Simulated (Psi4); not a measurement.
# One shape, several levels: doublet [Si2H2OF2]+

We compute a comparison of 3 runs (U-revPBE/def2-SVP, UBLYP/def2-SVP, UPBE/def2-SVP) of doublet [Si2H2OF2]+. 

The calculation is run with Psi4 1.11.

2 further runs of the same task are left out: 2 set aside as unsound or not needed. Runs told in other sessions of the task aren't counted.

## 1. The system as given

[Si2H2OF2]+ has 7 atoms, charge +1, and is taken as a doublet. As SMILES of the parent species, `F[Si]1(F)O[SiH2]1`. The coordinates come from a PBE0-D4/def2-TZVP relaxation. That shape belongs to the parent species and isn't relaxed for this state.

Bond lengths: F1–Si2 1.578 Å, Si2–F3 1.578 Å, Si2–O4 1.648 Å, Si2–Si5 2.174 Å, O4–Si5 1.718 Å, Si5–H6 1.482 Å, Si5–H7 1.482 Å. Some angles: F1–Si2–F3 105.1°, F1–Si2–O4 114.7°, F1–Si2–Si5 127.3°, F3–Si2–O4 114.7°, F3–Si2–Si5 127.3°, O4–Si2–Si5 51.2°, Si2–O4–Si5 80.4°, Si2–Si5–O4 48.4°, Si2–Si5–H6 124.7°, Si2–Si5–H7 124.7°.

## 2. Energy and gradient at U-revPBE/def2-SVP (run 1)

File job.dat:

```
memory 2200 mb

molecule mol {
  1 2
  F
  Si 1 r2
  F 2 r3 1 a3
  O 2 r4 1 a4 3 d4
  Si 4 r5 2 a5 1 d5
  H 5 r6 4 a6 2 d6
  H 5 r7 6 a7 4 d7

  r2 = 1.578382
  r3 = 1.578431
  a3 = 105.11103
  r4 = 1.648255
  a4 = 114.68963
  d4 = -126.89972
  r5 = 1.718446
  a5 = 80.41017
  d5 = -119.08744
  r6 = 1.481785
  a6 = 114.33099
  d6 = 115.67457
  r7 = 1.481908
  a7 = 110.41187
  d7 = -130.59481
  units angstrom
  symmetry c1
  no_reorient
  no_com
}

set globals {
  basis                def2-SVP
  reference            uks
  puream               true
  e_convergence        1e-09
  d_convergence        1e-08
  scf_type             pk
  dft_radial_points    99
  dft_spherical_points 590
  maxiter              100
}

e_tot, wfn = gradient("revpbe", return_wfn=True)
oeprop(wfn, "MAYER_INDICES", "MULLIKEN_CHARGES", "QUADRUPOLE")
```

The run is started by

```bash
psi4 -i job.dat -o job.out -n 1
```

job.out:

```text
[...]
  Running in c1 symmetry.
[...]
  Nuclear repulsion =  309.676461666969658
[...]
  Multiplicity = 2
[...]
  Nalpha       = 28
  Nbeta        = 27
[...]
    Number of basis functions: 88
[...]
   @UKS iter   1:  -854.06354418322405    3.06552e-01   8.12149e-03 ADIIS/DIIS
[...]
   @UKS iter  14:  -854.25650246119881   -1.59162e-12   2.93882e-09 DIIS
[...]
   @S^2 Observed:                7.518881736E-01
[...]
  @UKS Final Energy:  -854.25650246119881
   => Energetics <=
    Nuclear Repulsion Energy =            309.6764616669696579
    One-Electron Energy =               -1788.1549527859183399
    Two-Electron Energy =                 695.8975107008748182
    DFT Exchange-Correlation Energy =     -71.6755220431250279
    Empirical Dispersion Energy =           0.0000000000000000
    VV10 Nonlocal Energy =                  0.0000000000000000
    Total Energy =                       -854.2565024611988065
  UHF NO Occupations:
  HONO-2 :   26  A 1.9998393
  HONO-1 :   27  A 1.9994641
[...]
  -Total Gradient:
     Atom            X                  Y                   Z
    ------   -----------------  -----------------  -----------------
       1       -0.009920381269    -0.010883632834     0.015999891202
       2        0.023401065528     0.066689978661     0.051026515363
       3       -0.009917912491     0.012567018194    -0.014670785023
       4       -0.002719575023    -0.009855432700    -0.007549543352
       5        0.011849114087    -0.067386094984    -0.051642848576
       6       -0.006360821836    -0.001438329942     0.010960869934
       7       -0.006356811254     0.010202928832    -0.004203605414
[...]
```

Run time: 23 s. Hardware: 1 thread of Intel Xeon 6975P-C (Granite Rapids), shared host; peak memory 1.1 GiB.

## 3. Energy and forces at UBLYP/def2-SVP (run 2)

File job.dat:

```
memory 2200 MB

molecule mol {
  1 2
  F      0.80162182    -3.04642749     3.20081811
  Si     0.07162062    -1.93885900     0.52931229
  F     -0.36698481    -4.32369337    -1.20772397
  O      2.08531278     0.14720967    -0.60868078
  Si    -0.57598852     2.00046408    -0.43992824
  H     -0.38229160     4.13623254     1.36060281
  H     -1.51707213     2.89657220    -2.92057173
  units bohr
  symmetry c1
}

set reference uks
set puream true
set e_convergence 1e-09
set d_convergence 1e-08
set scf_type pk
set dft_radial_points 99
set dft_spherical_points 590
set maxiter 100

e_tot, wfn = gradient('blyp/def2-SVP', return_wfn=True)
```

The run is started by

```bash
psi4 job.dat job.out -n 1
```

job.out:

```text
[...]
  Running in c1 symmetry.
[...]
  Nuclear repulsion =  309.676526495094549
[...]
  Multiplicity = 2
[...]
  Nalpha       = 28
  Nbeta        = 27
[...]
    Number of basis functions: 88
[...]
   @UKS iter   1:  -854.20726680064115    3.47882e-01   9.02601e-03 DIIS/ADIIS
[...]
   @UKS iter  14:  -854.44441488822258   -1.47793e-12   2.54965e-09 DIIS
[...]
   @S^2 Observed:                7.514482476E-01
[...]
  @UKS Final Energy:  -854.44441488822258
   => Energetics <=
    Nuclear Repulsion Energy =            309.6765264950945493
    One-Electron Energy =               -1788.1483002571762881
    Two-Electron Energy =                 695.9017521006712741
    DFT Exchange-Correlation Energy =     -71.8743932268120602
    Empirical Dispersion Energy =           0.0000000000000000
    VV10 Nonlocal Energy =                  0.0000000000000000
    Total Energy =                       -854.4444148882225818
  UHF NO Occupations:
  HONO-2 :   26  A 1.9999165
  HONO-1 :   27  A 1.9995638
[...]
  -Total Gradient:
     Atom            X                  Y                   Z
    ------   -----------------  -----------------  -----------------
       1        0.005037673728    -0.004538768803    -0.018931085403
       2       -0.030205948096     0.083498843020    -0.016146401613
       3        0.013716062918     0.004918418208     0.013816105734
       4        0.005568782705    -0.011739543505     0.001926827548
       5       -0.004955687444    -0.084528568847     0.025834974060
       6        0.003387765371     0.003882217863    -0.010970199042
       7        0.007483457416     0.008385941927     0.004496601499
[...]
```

Wall time 17 s (1 thread of Intel Xeon 6975P-C (Granite Rapids), shared host); peak memory 1.1 GiB.

## 4. A single-point energy at UPBE/def2-SVP (run 3)

File job.dat:

```
memory 2200 MB

molecule geom {
  1 2
  F
  Si 1 R2
  F 2 R3 1 A3
  O 2 R4 1 A4 3 D4
  Si 4 R5 2 A5 1 D5
  H 5 R6 4 A6 2 D6
  H 5 R7 6 A7 4 D7

  R2 = 1.578382
  R3 = 1.578431
  A3 = 105.11103
  R4 = 1.648255
  A4 = 114.68963
  D4 = -126.89972
  R5 = 1.718446
  A5 = 80.41017
  D5 = -119.08744
  R6 = 1.481785
  A6 = 114.33099
  D6 = 115.67457
  R7 = 1.481908
  A7 = 110.41187
  D7 = -130.59481
  symmetry c1
  no_reorient
  no_com
}

set reference uks
set puream true
set e_convergence 1e-09
set d_convergence 1e-08
set scf_type pk
set dft_radial_points 99
set dft_spherical_points 590
set maxiter 100

energy_value, wavefunction = energy('pbe/def2-SVP', return_wfn=True)
oeprop(wavefunction, 'DIPOLE', 'QUADRUPOLE', 'MULLIKEN_CHARGES')
```

The run is started by

```bash
psi4 -n 1 job.dat job.out
```

job.out:

```text
[...]
  Running in c1 symmetry.
[...]
  Nuclear repulsion =  309.676461666969658
[...]
  Multiplicity = 2
[...]
  Nalpha       = 28
  Nbeta        = 27
[...]
    Number of basis functions: 88
[...]
   @UKS iter   1:  -853.71344685436827    3.22113e-01   8.18533e-03 ADIIS/DIIS
[...]
   @UKS iter  14:  -853.90912611495082   -1.13687e-12   2.69592e-09 DIIS
[...]
   @S^2 Observed:                7.516747791E-01
[...]
  @UKS Final Energy:  -853.90912611495082
   => Energetics <=
    Nuclear Repulsion Energy =            309.6764616669696579
    One-Electron Energy =               -1788.1486798031241960
    Two-Electron Energy =                 695.8771126806932443
    DFT Exchange-Correlation Energy =     -71.3140206594896142
    Empirical Dispersion Energy =           0.0000000000000000
    VV10 Nonlocal Energy =                  0.0000000000000000
    Total Energy =                       -853.9091261149508227
  UHF NO Occupations:
  HONO-2 :   26  A 1.9998690
  HONO-1 :   27  A 1.9995185
[...]
  Mulliken Charges: (a.u.)
   Center  Symbol    Alpha    Beta     Spin     Total
       1     F     4.59888  4.56016  0.03872 -0.15904
       2    SI     6.68031  6.42021  0.26010  0.89948
       3     F     4.59889  4.56017  0.03872 -0.15907
       4     O     4.27705  3.97389  0.30316 -0.25094
       5    SI     6.91486  6.59722  0.31764  0.48792
       6     H     0.46500  0.44418  0.02083  0.09082
       7     H     0.46500  0.44417  0.02083  0.09083
   Total alpha = 28.00000, Total beta = 27.00000, Total charge =  1.00000
    Psi4 run time: 0:00:15.88
```

Run time: 17 s. Hardware: 1 thread of Intel Xeon 6975P-C (Granite Rapids), shared host; peak memory 1.1 GiB.

## 5. The series

```tsv
run	level	task	energy (Eh)	HOMO energy (eV)	LUMO energy (eV)	⟨S²⟩	wall time
1	U-revPBE/def2-SVP	gradient	-854.256502	-14.12	-12.85	0.752	23 s
2	UBLYP/def2-SVP	gradient	-854.444415	-13.95	-12.86	0.751	17 s
3	UPBE/def2-SVP	energy	-853.909126	-14.15	-12.95	0.752	17 s
```

## 6. Outcome

```
                                 quantity          value
                      run 3: total energy  -853.90913 Eh
run 3: HOMO energy (highest over α and β)      -14.15 eV
 run 3: LUMO energy (lowest over α and β)      -12.95 eV
                              run 3: ⟨S²⟩          0.752
```

Totals of different functionals can't be ranked against each other. All runs together took 57 s, the longest 23 s.
